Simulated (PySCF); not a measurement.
**GeH2Cl2O (SMILES [OH][GeH]([Cl])[Cl]): CAM-B3LYP/def2-TZVP**

Aim: the vertical singlet–triplet gap of GeH2Cl2O at CAM-B3LYP/def2-TZVP, from 2 runs. 

The results are computed with PySCF 2.14.0.

2 further runs of the same task are left out: 2 set aside as unsound or not needed.

### Step 1. Starting point

GeH2Cl2O: 6 atoms, total charge 0, spin state singlet. SMILES: `[OH][GeH]([Cl])[Cl]`. The coordinates come from a PBE0-D4/def2-TZVP relaxation. This is one conformer, not always the lowest.

Bond lengths: O1–Ge2 1.752 Å, Ge2–Cl3 2.137 Å, Ge2–Cl4 2.137 Å, O1–H5 0.961 Å, Ge2–H6 1.521 Å. Angles: O1–Ge2–Cl3 109.7°, O1–Ge2–Cl4 109.7°, Cl3–Ge2–Cl4 106.8°, O1–Ge2–H6 108.2°, Cl3–Ge2–H6 111.2°, Cl4–Ge2–H6 111.3°, Ge2–O1–H5 113.6°.

### Step 2. A single-point energy at CAM-B3LYP/def2-TZVP

calc.py reads:

```python
from pyscf import gto, dft

molecule = gto.Mole()
molecule.atom = '''
O       -0.161000       1.291000      -0.614200
Ge      -0.065400      -0.148800       0.378900
Cl       1.948500      -0.862600       0.421700
Cl      -1.252400      -1.700600      -0.487400
H        0.126400       1.152000      -1.521000
H       -0.554000       0.204900       1.775700
'''
molecule.max_memory = 1860
molecule.basis = 'def2-tzvp'
molecule.charge = 0
molecule.spin = 0
molecule.verbose = 3
molecule.build()

mf = dft.RKS(molecule, xc='cam-b3lyp')
mf.grids.level = 4
mf.conv_tol = 1e-10
mf.kernel()
if not mf.converged:
    mf = mf.newton().run(mf.mo_coeff, mf.mo_occ)

energy = mf.e_tot
print('E(%s) = %.9f' % ('CAM-B3LYP', energy))
```

Launch:

```sh
$ OMP_NUM_THREADS=1 python calc.py
```

The log of the run:

```text
converged SCF energy = -3074.13375175063
E(CAM-B3LYP) = -3074.133751751
```

Run time: 74 s. Hardware: 1 thread of Arm Neoverse V2, shared host; peak memory 1.3 GiB.

### Step 3. The triplet at the same level

run.py reads:

```python
from pyscf import gto, dft

mol = gto.M(
    atom='''
O       -0.161000       1.291000      -0.614200
Ge      -0.065400      -0.148800       0.378900
Cl       1.948500      -0.862600       0.421700
Cl      -1.252400      -1.700600      -0.487400
H        0.126400       1.152000      -1.521000
H       -0.554000       0.204900       1.775700
''',
    verbose=3,
    max_memory=1860,
    spin=2,
    basis='def2-tzvp',
)

myscf = dft.UKS(mol)
myscf.xc = 'cam-b3lyp'
myscf.conv_tol = 1e-10
myscf.grids.level = 4
myscf.kernel()
if not myscf.converged:
    myscf = myscf.newton().run(myscf.mo_coeff, myscf.mo_occ)

energy = myscf.e_tot
print('Final energy', energy)
```

Launch:

```sh
$ OMP_NUM_THREADS=1 python run.py
```

The log of the run:

```text
WARN: HOMO -0.0454226184161826 >= LUMO -0.379505836010455

WARN: HOMO -0.152341134913939 >= LUMO -0.228423897727661

WARN: HOMO -0.145524336620966 >= LUMO -0.290089999758088

WARN: HOMO -0.138329293112257 >= LUMO -0.286945679105401

WARN: HOMO -0.147226658497026 >= LUMO -0.266795351299109

WARN: HOMO -0.145947590626385 >= LUMO -0.255731464906177

WARN: HOMO -0.146682034818042 >= LUMO -0.253462668962193

WARN: HOMO -0.146874908141214 >= LUMO -0.252087910093437

WARN: HOMO -0.146490807197601 >= LUMO -0.251524731398348

WARN: HOMO -0.146321337588127 >= LUMO -0.251540699079079

WARN: HOMO -0.146144888955838 >= LUMO -0.251611970185934

WARN: HOMO -0.14597687253324 >= LUMO -0.251634195926627

WARN: HOMO -0.145934709624328 >= LUMO -0.25162555693084

WARN: HOMO -0.145897197962739 >= LUMO -0.251664297653186

WARN: HOMO -0.145812762517338 >= LUMO -0.251641703098798

WARN: HOMO -0.14575231677734 >= LUMO -0.2516349166659

WARN: HOMO -0.145730323643221 >= LUMO -0.251681870100462

WARN: HOMO -0.145712429930647 >= LUMO -0.251703220079882

WARN: HOMO -0.14570877943445 >= LUMO -0.251690352856755

WARN: HOMO -0.145712617632313 >= LUMO -0.251691996333477

WARN: HOMO -0.145714030064347 >= LUMO -0.251695461141992

WARN: HOMO -0.145714796499242 >= LUMO -0.251693763821081

WARN: HOMO -0.145713041420294 >= LUMO -0.251694985560547

WARN: HOMO -0.145714842208506 >= LUMO -0.251695057025103

WARN: HOMO -0.14571837400046 >= LUMO -0.25169009618476

WARN: HOMO -0.14572279930151 >= LUMO -0.251683717828577

WARN: HOMO -0.14572446876624 >= LUMO -0.251684235254409

WARN: HOMO -0.145725466291459 >= LUMO -0.25168876920911

WARN: HOMO -0.145723249675513 >= LUMO -0.251688973381398

WARN: HOMO -0.145719829301584 >= LUMO -0.251693259570914

WARN: HOMO -0.145717515002445 >= LUMO -0.251690604167393

WARN: HOMO -0.145716427638909 >= LUMO -0.251691677539689

WARN: HOMO -0.145716015365323 >= LUMO -0.251691029001343

WARN: HOMO -0.145715762181119 >= LUMO -0.251691583187579

WARN: HOMO -0.145716210960153 >= LUMO -0.251691883418353

WARN: HOMO -0.145716284771524 >= LUMO -0.251691939281997

WARN: HOMO -0.145716310517443 >= LUMO -0.251691840484135

WARN: HOMO -0.145716853140094 >= LUMO -0.251691580467146

WARN: HOMO -0.145715903664431 >= LUMO -0.251691949700643

WARN: HOMO -0.145715210119953 >= LUMO -0.251692118123138

WARN: HOMO -0.145714433292035 >= LUMO -0.251691924907178

WARN: HOMO -0.145714415022503 >= LUMO -0.251691568699023

WARN: HOMO -0.145713206037122 >= LUMO -0.251690473277037

WARN: HOMO -0.14571490669146 >= LUMO -0.251690155039967

WARN: HOMO -0.145714832499969 >= LUMO -0.251690862239954

WARN: HOMO -0.145714759313854 >= LUMO -0.251690636580364

WARN: HOMO -0.145714414808914 >= LUMO -0.251694203328661

WARN: HOMO -0.145714677835549 >= LUMO -0.251693529170126

WARN: HOMO -0.145715148371018 >= LUMO -0.251692443077481

WARN: HOMO -0.145715187529845 >= LUMO -0.251691941034466

converged SCF energy = -3073.87549645964  <S^2> = 2.0136246  2S+1 = 3.0090693
Final energy -3073.8754964596383
```

It took 6.5 min on 1 thread of Arm Neoverse V2, shared host; peak memory 1.3 GiB.

### Step 4. Results

At CAM-B3LYP/def2-TZVP:

| quantity | value |
| --- | --- |
| singlet: total energy | -3074.13375 Eh |
| singlet: dipole moment | 0.56 D |
| singlet: HOMO energy | -10.61 eV |
| singlet: LUMO energy | 0.24 eV |
| singlet: HOMO–LUMO gap | 10.85 eV |
| triplet: total energy | -3073.87550 Eh |
| triplet: dipole moment | 0.57 D |
| triplet: HOMO energy (highest over α and β) | -3.97 eV |
| triplet: ⟨S²⟩ | 2.014 |
| vertical energy of the triplet above the singlet | 7.027 eV |

At this shape the triplet lies 7.03 eV (678 kJ/mol) above the singlet. Mulliken charges (singlet) run from -0.53 on O1 to +0.67 on Ge2. Mulliken charges (triplet) run from -0.53 on O1 to +0.43 on Ge2; they depend strongly on the basis.
